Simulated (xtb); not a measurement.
# HfN2H6F4 (cis-Hf(NH3)2F4): GFN2-xTB

We compute a structure relaxation of HfN2H6F4 (cis-Hf(NH3)2F4). 

The calculation is run with xtb 6.7.1.

10 further runs of the same task are left out: 10 set aside as unsound or not needed.

## (1) The structure to begin with

HfN2H6F4: 13 atoms, total charge 0, spin state singlet. As SMILES, `[NH3]->[Hf](<-[NH3])([F])([F])([F])[F]`. The shape comes from GFN2-xTB, which is rough for such elements, and wasn't checked as a minimum. The run starts from this shape.

Bond lengths: Hf1–N2 2.321 Å, Hf1–F6 1.876 Å, Hf1–N7 2.320 Å, Hf1–F11 1.876 Å, Hf1–F12 1.873 Å, Hf1–F13 1.872 Å, N2–H3 1.017 Å, N2–H4 1.017 Å, N2–H5 1.021 Å, N7–H8 1.020 Å, N7–H9 1.017 Å, N7–H10 1.017 Å. Some angles: N2–Hf1–F6 178.9°, N2–Hf1–N7 97.6°, N2–Hf1–F11 81.3°, N2–Hf1–F12 78.8°, N2–Hf1–F13 79.2°, F6–Hf1–N7 81.3°, F6–Hf1–F11 99.8°, F6–Hf1–F12 100.8°, F6–Hf1–F13 100.7°, N7–Hf1–F11 178.9°.

## (2) A structure relaxation at GFN2-xTB

Contents of mol.xyz:

```xyz
13

Hf    -0.634720     0.005160    -0.634650
N     -0.786000    -0.011660     1.681430
H     -0.432020     0.788950     2.198980
H     -0.536280    -0.876130     2.155920
H     -1.804020     0.052730     1.645050
F     -0.475890     0.022850    -2.503570
N      1.679570     0.001680    -0.792050
H      1.659220    -0.114460    -1.805070
H      2.210830    -0.767240    -0.390730
H      2.130170     0.888650    -0.580300
F     -2.503810     0.006260    -0.472370
F     -0.253630     1.793820    -0.231900
F     -0.253400    -1.790620    -0.270740
```

Launch:

```console
$ xtb mol.xyz -o vtight --gfn 2 --chrg 0 --uhf 0 -P 1 | tee run.log
```

Standard output:

```text
* xtb version 6.7.1
   ID    Z sym.   atoms
    1   72 Hf     1
    2    7 N      2, 7
    3    1 H      3-5, 8-10
    4    9 F      6, 11-13

           -------------------------------------------------
          |                Calculation Setup                |
           -------------------------------------------------

          program call               : xtb mol.xyz -o vtight --gfn 2 --chrg 0 --uhf 0 -P 1
          coordinate file            : mol.xyz
          omp threads                :                     1

molecular fragmentation (1/2 indicates fragments):
1111111111122
# atoms in fragment 1/2:    11     2
 fragment masses (1/2) :      250.54       38.00
CMA distance (Bohr)    :   0.969
constraining FC (au)   :  0.0500

           -------------------------------------------------
          |                 G F N 2 - x T B                 |
           -------------------------------------------------

      * Hamiltonian:
        H0-scaling (s, p, d)           1.850000    2.230000    2.230000
        zeta-weighting                 0.500000
      * Dispersion:
        s8                             2.700000
        a1                             0.520000
        a2                             5.000000
        s9                             5.000000
      * Repulsion:
        kExp                           1.500000    1.000000
        rExp                           1.000000
      * Coulomb:
        alpha                          2.000000
        third order                    shell-resolved
        anisotropic                    true
        a3                             3.000000
        a5                             4.000000
        cn-shift                       1.200000
        cn-exp                         4.000000
        max-rad                        5.000000

          ...................................................
          :                      SETUP                      :
          :.................................................:
          :  # basis functions                  40          :
          :  # atomic orbitals                  39          :
          :  # shells                           21          :
          :  # electrons                        48          :
          :  max. iterations                   250          :
          :  Hamiltonian                  GFN2-xTB          :
          :  restarted?                      false          :
          :  GBSA solvation                  false          :
          :  PC potential                    false          :
          :  electronic temp.          300.0000000     K    :
          :  accuracy                    1.0000000          :
          :  -> integral cutoff          0.2500000E+02      :
          :  -> integral neglect         0.1000000E-07      :
          :  -> SCF convergence          0.1000000E-05 Eh   :
          :  -> wf. convergence          0.1000000E-03 e    :
          :  Broyden damping             0.4000000          :
          :  net charge                          0          :
          :  unpaired electrons                  0          :
          ...................................................

 iter      E             dE          RMSdq      gap      omega  full diag
   1    -19.4616448 -0.194616E+02  0.233E+01    0.42       0.0  T
   2    -26.8713507 -0.740971E+01  0.174E+01    8.97       1.0  T
   3    -28.7410576 -0.186971E+01  0.108E+01    8.19       1.0  T
[... 10 lines of this table left out ...]
  14    -29.8690171 -0.104734E-07  0.150E-04    5.90     184.5  T

   *** convergence criteria satisfied after 14 iterations ***

         #    Occupation            Energy/Eh            Energy/eV
      -------------------------------------------------------------
         1        2.0000           -0.8442176             -22.9723
       ...           ...                  ...                  ...
        18        2.0000           -0.4507388             -12.2652
        19        2.0000           -0.4506561             -12.2630
        20        2.0000           -0.4506474             -12.2627
[... 8 lines of this table left out ...]
        29                         -0.1344633              -3.6589
       ...                                ...                  ...
        39                          1.0201539              27.7598
      -------------------------------------------------------------
                  HL-Gap            0.2168295 Eh            5.9002 eV
             Fermi-level           -0.3386810 Eh           -9.2160 eV

 SCC (total)                   0 d,  0 h,  0 min,  0.013 sec
 SCC setup                      ...        0 min,  0.000 sec (  0.749%)
 Dispersion                     ...        0 min,  0.000 sec (  0.354%)
 classical contributions        ...        0 min,  0.000 sec (  0.157%)
 integral evaluation            ...        0 min,  0.002 sec ( 13.165%)
 iterations                     ...        0 min,  0.007 sec ( 54.305%)
 molecular gradient             ...        0 min,  0.004 sec ( 30.514%)
 printout                       ...        0 min,  0.000 sec (  0.673%)

[... 44 lines left out ...]
          :   grad. convergence          0.2000000E-03 Eh/α :
[... 60 lines left out ...]
 * total energy  :   -29.7383047 Eh     change       -0.1340243E-05 Eh
[... 47 lines left out ...]
 * total energy  :   -29.7383055 Eh     change       -0.1413876E-06 Eh
[... 49 lines left out ...]
 * total energy  :   -29.7383066 Eh     change       -0.5112948E-06 Eh
[... 47 lines left out ...]
 * total energy  :   -29.7383094 Eh     change       -0.1304579E-05 Eh
[... 52 lines left out ...]
 * total energy  :   -29.7383146 Eh     change       -0.8057884E-05 Eh
[... 53 lines left out ...]
 * total energy  :   -29.7382306 Eh     change        0.8958950E-04 Eh
[... 62 lines left out ...]
 * total energy  :   -29.7383301 Eh     change       -0.2307502E-05 Eh
[... 51 lines left out ...]
 * total energy  :   -29.7383330 Eh     change       -0.1224586E-05 Eh
[... 50 lines left out ...]
 * total energy  :   -29.7383412 Eh     change       -0.3979417E-05 Eh
[... 53 lines left out ...]
 * total energy  :   -29.7383599 Eh     change       -0.7766074E-05 Eh
[... 54 lines left out ...]
 * total energy  :   -29.7383885 Eh     change       -0.9316087E-05 Eh
[... 54 lines left out ...]
 * total energy  :   -29.7384127 Eh     change       -0.7618612E-05 Eh
[... 53 lines left out ...]
 * total energy  :   -29.7384391 Eh     change       -0.2207099E-03 Eh
[... 51 lines left out ...]
 * total energy  :   -29.7384632 Eh     change       -0.7562178E-05 Eh
[... 65 lines left out ...]
 * total energy  :   -29.7385334 Eh     change       -0.8596184E-05 Eh
[... 53 lines left out ...]
 * total energy  :   -29.7385575 Eh     change       -0.9844761E-05 Eh
[... 52 lines left out ...]
 * total energy  :   -29.7385942 Eh     change       -0.1648574E-04 Eh
[... 53 lines left out ...]
 * total energy  :   -29.7386308 Eh     change       -0.1606517E-04 Eh
[... 55 lines left out ...]
 * total energy  :   -29.7386612 Eh     change       -0.1042920E-04 Eh
[... 54 lines left out ...]
 * total energy  :   -29.7386786 Eh     change       -0.5416912E-04 Eh
[... 52 lines left out ...]
 * total energy  :   -29.7386913 Eh     change       -0.5782563E-05 Eh
[... 53 lines left out ...]
 * total energy  :   -29.7387006 Eh     change       -0.2272707E-05 Eh
[... 63 lines left out ...]
 * total energy  :   -29.7387077 Eh     change       -0.1664685E-05 Eh
[... 50 lines left out ...]
 * total energy  :   -29.7387149 Eh     change       -0.1803380E-05 Eh
[... 48 lines left out ...]
 * total energy  :   -29.7387180 Eh     change       -0.7435089E-06 Eh
[... 47 lines left out ...]
 * total energy  :   -29.7387195 Eh     change       -0.4699395E-06 Eh
[... 47 lines left out ...]
 * total energy  :   -29.7387207 Eh     change       -0.3050269E-06 Eh
[... 47 lines left out ...]
 * total energy  :   -29.7387212 Eh     change       -0.1462861E-06 Eh
[... 36 lines left out ...]
   *** GEOMETRY OPTIMIZATION CONVERGED AFTER 86 ITERATIONS ***
[... 60 lines left out ...]
          |                Final Singlepoint                |
[... 30 lines left out ...]
   *** convergence criteria satisfied after 3 iterations ***
[... 16 lines left out ...]
 SCC (total)                   0 d,  0 h,  0 min,  0.008 sec
 SCC setup                      ...        0 min,  0.000 sec (  0.952%)
 Dispersion                     ...        0 min,  0.000 sec (  0.481%)
 classical contributions        ...        0 min,  0.000 sec (  0.211%)
 integral evaluation            ...        0 min,  0.002 sec ( 20.970%)
 iterations                     ...        0 min,  0.002 sec ( 24.688%)
 molecular gradient             ...        0 min,  0.004 sec ( 51.482%)
 printout                       ...        0 min,  0.000 sec (  1.041%)

         :::::::::::::::::::::::::::::::::::::::::::::::::::::
         ::                     SUMMARY                     ::
         :::::::::::::::::::::::::::::::::::::::::::::::::::::
         :: total energy             -29.738721420331 Eh    ::
         :: gradient norm              0.000016683870 Eh/a0 ::
         :: HOMO-LUMO gap              5.880111985441 eV    ::
         ::.................................................::
         :: SCC energy               -29.869209341503 Eh    ::
         :: -> isotropic ES            0.081177735266 Eh    ::
         :: -> anisotropic ES         -0.003026099189 Eh    ::
         :: -> anisotropic XC          0.003695528136 Eh    ::
         :: -> dispersion             -0.006451509008 Eh    ::
         :: repulsion energy           0.130487921173 Eh    ::
         :: add. restraining           0.000000000000 Eh    ::
         :: total charge              -0.000000000000 e     ::
         :::::::::::::::::::::::::::::::::::::::::::::::::::::

           -------------------------------------------------
          |                Property Printout                |
           -------------------------------------------------

    * Orbital Energies and Occupations

         #    Occupation            Energy/Eh            Energy/eV
      -------------------------------------------------------------
         1        2.0000           -0.8453881             -23.0042
       ...           ...                  ...                  ...
        12        2.0000           -0.4733474             -12.8804
        13        2.0000           -0.4732894             -12.8789
        14        2.0000           -0.4591371             -12.4938
[... 20 lines of this table left out ...]
        35                          0.1673362               4.5535
       ...                                ...                  ...
        39                          1.1249081              30.6103
      -------------------------------------------------------------
                  HL-Gap            0.2160901 Eh            5.8801 eV
             Fermi-level           -0.3391093 Eh           -9.2276 eV

     #   Z          covCN         q      C6AA      α(0)
     1  72 Hf       4.116     1.298   119.164    16.752
     2   7 N        3.299    -0.375    29.655     8.088
     3   1 H        0.860     0.212     1.046     1.602
[... 9 lines of this table left out ...]
    13   9 F        0.638    -0.507    14.977     4.567

 Mol. C6AA /au·bohr⁶  :       1825.613780
 Mol. C8AA /au·bohr⁸  :      83437.173138
 Mol. α(0) /au        :         60.180282

Wiberg/Mayer (AO) data.
largest (>0.10) Wiberg bond orders for each atom

 ---------------------------------------------------------------------------
     #   Z sym  total        # sym  WBO       # sym  WBO       # sym  WBO
 ---------------------------------------------------------------------------
     1  72 Hf   3.647 --     6 F    0.729    11 F    0.729    12 F    0.669
                            13 F    0.669     7 N    0.356     2 N    0.356
     2   7 N    3.245 --     3 H    0.936     4 H    0.907     5 H    0.906
                             1 Hf   0.356
     3   1 H    0.955 --     2 N    0.936
     4   1 H    0.940 --     2 N    0.907
     5   1 H    0.940 --     2 N    0.906
     6   9 F    0.914 --     1 Hf   0.729
     7   7 N    3.245 --     9 H    0.936     8 H    0.907    10 H    0.906
                             1 Hf   0.356
     8   1 H    0.940 --     7 N    0.907
     9   1 H    0.955 --     7 N    0.936
    10   1 H    0.940 --     7 N    0.906
    11   9 F    0.914 --     1 Hf   0.729
    12   9 F    0.854 --     1 Hf   0.669
    13   9 F    0.853 --     1 Hf   0.669
 ---------------------------------------------------------------------------

Topologies differ in total number of bonds
Writing topology from bond orders to xtbtopo.mol

molecular dipole:
                 x           y           z       tot (Debye)
 q only:        2.160      -0.011       2.160
   full:        2.169      -0.012       2.169       7.797
molecular quadrupole (traceless):
                xx          xy          yy          xz          yz          zz
 q only:        4.604       0.288      -9.210     -11.433      -0.306       4.605
  q+dip:        5.401       0.328     -10.802     -12.614      -0.350       5.401
   full:        5.291       0.318     -10.583     -12.066      -0.341       5.292

           -------------------------------------------------
          |                Geometry Summary                 |
           -------------------------------------------------

      molecular mass/u    :      288.5396423
   center of mass at/Å    :       -0.5270127       0.0028909      -0.5269134
  moments of inertia/u·Å² :        0.2640942E+03   0.3218100E+03   0.3347993E+03
rotational constants/cm⁻¹ :        0.6383190E-01   0.5238380E-01   0.5035146E-01

 * 10 selected distances

     #   Z          #   Z                                           value/Å
     2   7 N        3   1 H                                       1.0159365
     2   7 N        4   1 H                                       1.0203249
     2   7 N        5   1 H                                       1.0203762
     1  72 Hf       6   9 F                                       1.8758352
     7   7 N        8   1 H                                       1.0203237
     7   7 N        9   1 H                                       1.0159327 (min)
     7   7 N       10   1 H                                       1.0203617
     1  72 Hf      11   9 F                                       1.8758385 (max)
     1  72 Hf      12   9 F                                       1.8699610
     1  72 Hf      13   9 F                                       1.8701087

 * 2 distinct bonds (by element types)

   Z      Z             #   av. dist./Å        max./Å        min./Å
   1 H    7 N           6     1.0188760     1.0203762     1.0159327
   9 F   72 Hf          4     1.8729358     1.8758385     1.8699610

optimized geometry written to: xtbopt.xyz

           -------------------------------------------------
          | TOTAL ENERGY              -29.738721420331 Eh   |
          | GRADIENT NORM               0.000016683870 Eh/α |
          | HOMO-LUMO GAP               5.880111985441 eV   |
           -------------------------------------------------

------------------------------------------------------------------------
------------------------------------------------------------------------
 total:
 * wall-time:     0 d,  0 h,  0 min,  0.800 sec
 *  cpu-time:     0 d,  0 h,  0 min,  0.800 sec
 * ratio c/w:     1.000 speedup
 SCF:
 * wall-time:     0 d,  0 h,  0 min,  0.013 sec
 *  cpu-time:     0 d,  0 h,  0 min,  0.013 sec
 * ratio c/w:     1.000 speedup
 ANC optimizer:
 * wall-time:     0 d,  0 h,  0 min,  0.777 sec
 *  cpu-time:     0 d,  0 h,  0 min,  0.777 sec
 * ratio c/w:     1.000 speedup
```

Standard error:

```text
normal termination of xtb
```

Run time: 0.82 s. Hardware: 1 thread of Intel Xeon Platinum 8259CL at 2.50GHz (Skylake/Cascade Lake), shared host.

Step by step:

```
step  energy from the first frame kept (eV)
   0                                 0.0000
   4                                -0.0001
   8                                -0.0002
  12                                -0.0003
  16                                -0.0005
  20                                -0.0008
  24                                -0.0009
  28                                -0.0014
  32                                -0.0024
  36                                -0.0034
  40                                -0.0042
  44                                -0.0063
  48                                -0.0073
  52                                -0.0085
  56                                -0.0098
  60                                -0.0104
  64                                -0.0108
  68                                -0.0111
  72                                -0.0113
  76                                -0.0114
  80                                -0.0114
  84                                -0.0114
  85                                -0.0115
```

After the run. Bond lengths: Hf1–N2 2.303 Å, Hf1–F6 1.876 Å, Hf1–N7 2.303 Å, Hf1–F11 1.876 Å, Hf1–F12 1.870 Å, Hf1–F13 1.870 Å, N2–H3 1.016 Å, N2–H4 1.020 Å, N2–H5 1.020 Å, N7–H8 1.020 Å, N7–H9 1.016 Å, N7–H10 1.020 Å. Some angles: N2–Hf1–F6 179.3°, N2–Hf1–N7 101.9°, N2–Hf1–F11 78.8°, N2–Hf1–F12 80.0°, N2–Hf1–F13 80.0°, F6–Hf1–N7 78.8°, F6–Hf1–F11 100.6°, F6–Hf1–F12 100.1°, F6–Hf1–F13 100.1°, N7–Hf1–F11 179.3°.

## (3) What came out

Level: GFN2-xTB.

```
                      quantity          value
       total energy at the end   -29.73872 Eh
                 dipole moment         7.80 D
                   HOMO energy      -12.17 eV
                   LUMO energy       -6.29 eV
                 HOMO–LUMO gap        5.88 eV
             dispersion energy  -16.94 kJ/mol
mean polarisability (D4 model)     60.2 bohr³
```

What this shows: At the final geometry: Bond lengths: Hf1–N2 2.303 Å, Hf1–F6 1.876 Å, Hf1–N7 2.303 Å, Hf1–F11 1.876 Å, Hf1–F12 1.870 Å, Hf1–F13 1.870 Å, N2–H3 1.016 Å, N2–H4 1.020 Å, N2–H5 1.020 Å, N7–H8 1.020 Å, N7–H9 1.016 Å, N7–H10 1.020 Å. Some angles: N2–Hf1–F6 179.3°, N2–Hf1–N7 101.9°, N2–Hf1–F11 78.8°, N2–Hf1–F12 80.0°, N2–Hf1–F13 80.0°, F6–Hf1–N7 78.8°, F6–Hf1–F11 100.6°, F6–Hf1–F12 100.1°, F6–Hf1–F13 100.1°, N7–Hf1–F11 179.3°. The optimisation took 86 steps and changed the energy by -0.011 eV. Mulliken charges run from -0.51 on F13 to +1.30 on Hf1.
